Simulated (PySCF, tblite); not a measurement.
**C3H7B2BrSi: geometry, infrared bands and NMR shifts**

Wanted: the infrared bands and NMR shifts of C3H7B2BrSi (`C#CB[Si@@H](C)BBr`), by calculation.

The runs use tblite 0.8.0 and PySCF 2.14.0, with density-fitted response routines of our own; the level of theory stands in each step. All values are computed, except where a source is named. Atoms count from 0, in the outputs and in this text.

### Step 1. The starting structure

14 atoms, charge 0, multiplicity 1; geometry from: force field or distance geometry start.

Bonds of the start (Å): C0–C1 1.22, C1–B2 1.51, B2–Si3 1.94, Si3–C4 1.88, Si3–B5 1.94, B5–Br6 2.00, C0–H7 1.06, B2–H8 1.18, Si3–H9 1.46, C4–H10 1.11, C4–H11 1.10, C4–H12 1.11, B5–H13 1.18.

### Step 2. Relaxing the molecule with GFN2-xTB

The job: settings as JSON, then the geometry in Å.

```
{"job": {"kind": "relax", "xc": "GFN2-xTB", "basis": "xTB"}, "charge": 0, "multiplicity": 1}
C      2.895500    -0.944800    -0.350200
C      1.844600    -0.596400    -0.868800
B      0.537000    -0.169400    -1.500100
Si    -0.957500     0.402200    -0.395900
C     -1.419800    -0.990100     0.786000
B     -0.457800     1.964500     0.632200
Br     1.050100     1.869300     1.947100
H      3.803800    -1.236200     0.103400
H      0.409600    -0.199700    -2.676200
H     -2.112600     0.719700    -1.236400
H     -2.271700    -0.668900     1.413000
H     -0.553000    -1.240500     1.423000
H     -1.718200    -1.881500     0.202400
H     -1.050600     2.971400     0.498400
```

On the command line:

```sh
OMP_NUM_THREADS=1 python probes_run.py task.json out
```

One launch serves the whole session: the jobs run in the order shown.

Log:

```text
step      E/eV     max force
  0    -494.51151    1.727
  1    -494.60730    2.138
  2    -494.66655    1.712
  3    -494.72203    0.480
  4    -494.73592    0.422
  5    -494.75551    0.380
  6    -494.76437    0.374
  7    -494.77373    0.206
  8    -494.77829    0.198
  9    -494.78252    0.168
 10    -494.78470    0.103
 11    -494.78570    0.108
 12    -494.78628    0.084
 13    -494.78683    0.071
 14    -494.78731    0.060
 15    -494.78771    0.071
 16    -494.78803    0.074
 17    -494.78832    0.052
 18    -494.78862    0.047
 19    -494.78893    0.044
 20    -494.78926    0.067
 21    -494.78959    0.072
 22    -494.78986    0.053
 23    -494.79008    0.042
 24    -494.79031    0.040
 25    -494.79060    0.064
 26    -494.79096    0.076
 27    -494.79138    0.066
 28    -494.79185    0.057
 29    -494.79244    0.085
 30    -494.79326    0.101
 31    -494.79443    0.155
 32    -494.79597    0.177
 33    -494.79753    0.144
 34    -494.79867    0.080
 35    -494.79932    0.064
 36    -494.79977    0.057
 37    -494.80024    0.081
 38    -494.80074    0.099
 39    -494.80117    0.084
 40    -494.80148    0.050
 41    -494.80163    0.034
 42    -494.80173    0.035
 43    -494.80190    0.041
 44    -494.80205    0.038
 45    -494.80218    0.026
 46    -494.80228    0.023
 47    -494.80240    0.028
 48    -494.80254    0.036
 49    -494.80270    0.033
 50    -494.80283    0.037
 51    -494.80295    0.034
 52    -494.80308    0.029
 53    -494.80320    0.026
 54    -494.80329    0.021
 55    -494.80338    0.025
 56    -494.80350    0.032
 57    -494.80363    0.036
 58    -494.80373    0.024
 59    -494.80378    0.013
 60    -494.80381    0.017
 61    -494.80385    0.028
 62    -494.80391    0.038
 63    -494.80401    0.037
 64    -494.80410    0.020
 65    -494.80415    0.017
 66    -494.80419    0.016
 67    -494.80424    0.022
 68    -494.80430    0.020
 69    -494.80434    0.017
 70    -494.80437    0.017
 71    -494.80440    0.018
 72    -494.80445    0.024
 73    -494.80449    0.021
 74    -494.80452    0.011
 75    -494.80453    0.008
```

The steps of the relaxation: (not every step is listed)

| step | energy from step 0 (eV) | largest force (eV/Å) |
| --- | --- | --- |
| 0 | 0.0000 | 1.7275 |
| 1 | -0.0958 | 2.1379 |
| 2 | -0.1550 | 1.7121 |
| 3 | -0.2105 | 0.4796 |
| 4 | -0.2244 | 0.4220 |
| 5 | -0.2440 | 0.3802 |
| 6 | -0.2529 | 0.3738 |
| 7 | -0.2622 | 0.2058 |
| 8 | -0.2668 | 0.1977 |
| 14 | -0.2758 | 0.0599 |
| 20 | -0.2778 | 0.0670 |
| 26 | -0.2794 | 0.0757 |
| 32 | -0.2845 | 0.1766 |
| 38 | -0.2892 | 0.0989 |
| 44 | -0.2905 | 0.0382 |
| 50 | -0.2913 | 0.0375 |
| 56 | -0.2920 | 0.0324 |
| 62 | -0.2924 | 0.0381 |
| 68 | -0.2928 | 0.0200 |
| 70 | -0.2929 | 0.0166 |
| 71 | -0.2929 | 0.0179 |
| 72 | -0.2929 | 0.0244 |
| 73 | -0.2930 | 0.0207 |
| 74 | -0.2930 | 0.0107 |
| 75 | -0.2930 | 0.0081 |

Distances of close pairs at the start and the end, largest changes first:

| bond | before (Å) | after (Å) | change (Å) |
| --- | --- | --- | --- |
| B5–Br6 | 2.003 | 1.870 | -0.133 |
| Si3–B5 | 1.936 | 1.976 | +0.040 |
| Si3–C4 | 1.884 | 1.920 | +0.036 |
| B2–Si3 | 1.944 | 1.977 | +0.033 |
| C1–B2 | 1.514 | 1.490 | -0.024 |
| Si3–H9 | 1.463 | 1.485 | +0.021 |
| C4–H12 | 1.106 | 1.086 | -0.021 |
| C4–H10 | 1.105 | 1.086 | -0.019 |

The next job starts from the end point, and lists it.

### Step 3. Vibrational analysis with GFN2-xTB

The job: settings as JSON, then the geometry in Å.

```
{"job": {"kind": "ir", "xc": "GFN2-xTB", "basis": "xTB"}, "charge": 0, "multiplicity": 1}
C      2.768296    -0.917001    -0.320814
C      1.773772    -0.585685    -0.923673
B      0.517320    -0.132031    -1.583642
Si    -0.983844     0.395083    -0.409829
C     -1.362752    -1.042453     0.805588
B     -0.390738     1.991337     0.593064
Br     0.724603     1.805884     2.082396
H      3.642705    -1.204432     0.188432
H      0.484411    -0.046024    -2.751367
H     -2.259047     0.652113    -1.125412
H     -2.184368    -0.799259     1.473318
H     -0.492884    -1.268415     1.417136
H     -1.632947    -1.947961     0.270607
H     -0.605206     3.098371     0.262030
```

Log:

```text
mode    cm-1     km/mol
  1      21.1      0.43
  2      37.3      2.76
  3      80.5      1.34
  4      94.7      0.04
  5     103.2      2.65
  6     128.1      0.13
  7     168.3      0.94
  8     251.7      6.25
  9     260.8      3.47
 10     372.0      6.99
 11     531.5     24.41
 12     543.0      9.21
 13     584.1      4.58
 14     610.7     68.48
 15     626.5     23.13
 16     644.8     24.10
 17     663.4      7.37
 18     706.2     28.10
 19     720.8     37.57
 20     762.5     25.79
 21     811.3     24.73
 22     829.2    124.99
 23     913.1     20.79
 24    1049.6    135.85
 25    1078.6     18.19
 26    1361.2      2.26
 27    1485.2      1.85
 28    1494.6      1.36
 29    2098.7    487.66
 30    2162.9     18.70
 31    2607.5     93.04
 32    2632.8    122.66
 33    3028.3     33.52
 34    3033.2     19.01
 35    3039.1     13.51
 36    3362.8      0.96
```

Which atoms move in the most intense modes:

| cm⁻¹ | km/mol | atoms |
| --- | --- | --- |
| 611 | 68.5 | H8 25 %, B2 23 %, H7 14 %, H13 10 % |
| 721 | 37.6 | Si3 32 %, C4 32 %, B5 11 % |
| 829 | 125.0 | H11 38 %, H12 17 %, C4 16 %, H10 12 % |
| 1050 | 135.8 | H13 71 %, B5 17 % |
| 2099 | 487.7 | H9 97 % |
| 2608 | 93.0 | H13 92 % |
| 2633 | 122.7 | H8 92 % |
| 3028 | 33.5 | H11 93 % |

### Step 4. Shielding tensors: PBE0/pcSseg-1

Settings changed since step 3:

```diff
@@ -1,2 +1,2 @@
-{"job": {"kind": "ir", "xc": "GFN2-xTB", "basis": "xTB"}, "charge": 0, "multiplicity": 1}
+{"job": {"kind": "nmr", "xc": "PBE0", "basis": "pcSseg-1"}, "charge": 0, "multiplicity": 1}
 C      2.768296    -0.917001    -0.320814
```

With the program's defaults for keys left out, this is: GIAO PBE0/pcSseg-1 NMR shielding, non-relativistic, gas phase.

Log:

```text
coarse grid: 56952 points
cycle   1  E = -3030.8153219193  dE = -6.325e-01  |g| = 7.940e-01  |ddm| = 3.483e+00
cycle   2  E = -3030.7962661037  dE =  1.906e-02  |g| = 6.060e-01  |ddm| = 9.094e-01
cycle   3  E = -3030.8490339207  dE = -5.277e-02  |g| = 2.818e-01  |ddm| = 6.449e-01
cycle   4  E = -3030.8666809622  dE = -1.765e-02  |g| = 1.071e-01  |ddm| = 2.360e-01
cycle   5  E = -3030.8695477637  dE = -2.867e-03  |g| = 1.920e-02  |ddm| = 9.453e-02
cycle   6  E = -3030.8696429760  dE = -9.521e-05  |g| = 3.765e-03  |ddm| = 2.015e-02
cycle   7  E = -3030.8696459095  dE = -2.933e-06  |g| = 9.902e-04  |ddm| = 5.247e-03
final grid: 118648 points
cycle   8  E = -3030.8696714813  dE =  1.945e-07  |g| = 1.438e-03  |ddm| = 3.387e-03
cycle   9  E = -3030.8696705964  dE =  8.850e-07  |g| = 2.327e-03  |ddm| = 3.640e-03
cycle  10  E = -3030.8696719866  dE = -1.390e-06  |g| = 4.505e-04  |ddm| = 2.139e-03
cycle  11  E = -3030.8696720379  dE = -5.131e-08  |g| = 4.560e-05  |ddm| = 3.533e-04
cycle  12  E = -3030.8696720385  dE = -6.426e-10  |g| = 1.232e-05  |ddm| = 6.749e-05
converged SCF energy = -3030.8696720385

GIAO shielding tensors (ppm)
atom      isotropic    diamagn.    paramagn.     s11        s22        s33       span
  0 C        9.212     261.399    -252.187    -10.863     13.375     25.124     35.986
  1 C       84.985     256.784    -171.799    -20.945    -18.462    294.362    315.307
  2 B        5.107     197.077    -191.970   -126.321      0.246    141.396    267.717
  3 Si     405.872     880.807    -474.935    371.486    409.688    436.442     64.956
  4 C      192.759     252.495     -59.736    186.487    190.840    200.950     14.463
  5 B       -7.170     194.732    -201.901   -119.332    -22.956    120.779    240.111
  6 Br    1733.719    3125.628   -1391.909    851.185   1327.612   3022.360   2171.174
  7 H       23.885      33.338      -9.454     20.654     24.293     26.707      6.053
  8 H       22.594      28.402      -5.808     14.808     26.024     26.950     12.142
  9 H       27.179      29.118      -1.939     23.684     25.227     32.626      8.942
 10 H       31.500      29.869       1.631     27.546     28.145     38.809     11.263
 11 H       30.790      32.160      -1.370     26.196     29.316     36.857     10.661
 12 H       31.537      30.355       1.182     27.031     28.305     39.273     12.242
 13 H       22.110      28.662      -6.552     16.677     23.436     26.217      9.540
```

Run time: 36 s. Hardware: 1 thread of Arm Neoverse V1, shared host; peak memory 0.83 GiB.

The references, computed at this level on geometries of the same kind, shield at (ppm): ¹H TMS 31.72, ¹³C TMS 186.9, ²⁹Si TMS 349.2, ¹¹B BF3·OEt2 100.1, ⁷⁹Br HBr 2622. Their shielding less the atom's gives the shift. The references are single molecules in the gas phase. Atoms listed in one row are averaged.

| atoms | environment | σ (ppm) | δ (ppm) | δ scaled to CDCl3 |
| --- | --- | --- | --- | --- |
| C0 | terminal alkyne carbon | 9.2 | 177.7 | 171.5 |
| C1 | alkyne carbon | 85.0 | 101.9 | 97.6 |
| C4 | methyl carbon bonded to Si | 192.8 | -5.8 | -7.6 |
| H13 | hydrogen on a boron bonded to Br, Si | 22.11 | 9.61 | – |
| H8 | hydrogen on a boron bonded to C, Si | 22.59 | 9.12 | – |
| H7 | hydrogen on a terminal alkyne carbon | 23.88 | 7.83 | 7.49 |
| H9 | hydrogen on a silicon bonded to C, 2 B | 27.18 | 4.54 | – |
| H10, H11, H12 | hydrogen on a methyl carbon bonded to Si | 31.28 | 0.44 | 0.52 |
| B5 | boron bonded to Br, Si, H | -7.2 | 107.2 | – |
| B2 | boron bonded to C, Si, H | 5.1 | 95.0 | – |
| Si3 | silicon bonded to C, 2 B, H | 405.9 | -56.7 | – |
| Br6 | bromine bonded to B | 1734 | 888 | – |

The scaled column applies a straight-line fit of computed shieldings to shifts measured in CDCl3, with any fitted terms for Cl, Br or S neighbours (root-mean-square error 0.16 ppm for H, 1.9 ppm for C).

Charges from the same density, by scheme (e):

| atoms | Mulliken | IAO | Hirshfeld | ESP fit |
| --- | --- | --- | --- | --- |
| C0 | -0.21 | -0.16 | -0.05 | -0.38 |
| C1 | -0.03 | -0.12 | -0.11 | -0.05 |
| B2 | 0.04 | -0.12 | 0.09 | 0.16 |
| Si3 | 0.39 | 0.61 | 0.22 | 0.40 |
| C4 | -0.59 | -0.68 | -0.21 | -0.36 |
| B5 | -0.01 | -0.23 | 0.05 | 0.05 |
| Br6 | -0.17 | 0.05 | -0.01 | -0.07 |

Mayer bond orders: C0–C1 2.43, C1–B2 1.11, B2–Si3 0.92, Si3–C4 0.97, Si3–B5 0.92, B5–Br6 1.21.

### Step 5. Summary of results

| quantity | value |
| --- | --- |
| strongest single infrared mode (GFN2-xTB) | 2099 cm⁻¹, 488 km/mol |
| zero-point energy (GFN2-xTB) | 55.6 kcal/mol |
| ¹³C shifts against TMS (PBE0/pcSseg-1) | 177.7, 101.9, -5.8 ppm |
| ¹H shifts against TMS (PBE0/pcSseg-1, means over atoms taken as alike) | 9.61, 9.12, 7.83, 4.54, 0.44 ppm |
| ¹¹B shifts against BF3·OEt2 (PBE0/pcSseg-1) | 107.2, 95.0 ppm |
| ²⁹Si shifts against TMS (PBE0/pcSseg-1) | -56.7 ppm |
| ⁷⁹Br shifts against HBr (PBE0/pcSseg-1) | 888 ppm |

In words: Over 75 steps the energy fell by 0.293 eV; of the close pairs, B5–Br6 changed most, 2.003 to 1.870 Å. No mode is imaginary among the 36: a minimum at this level. The strongest single mode, at 2099 cm⁻¹, moves mainly H9. Unscaled tight-binding wavenumbers are off by several per cent, some by more. Its intensities can rank the bands wrongly. At PBE0/pcSseg-1: The widest tensor belongs to Br6: span 2171 ppm, with a paramagnetic part of -1392 ppm. Spin-orbit coupling is left out, which matters for shieldings and couplings at and beside the heavy atoms.
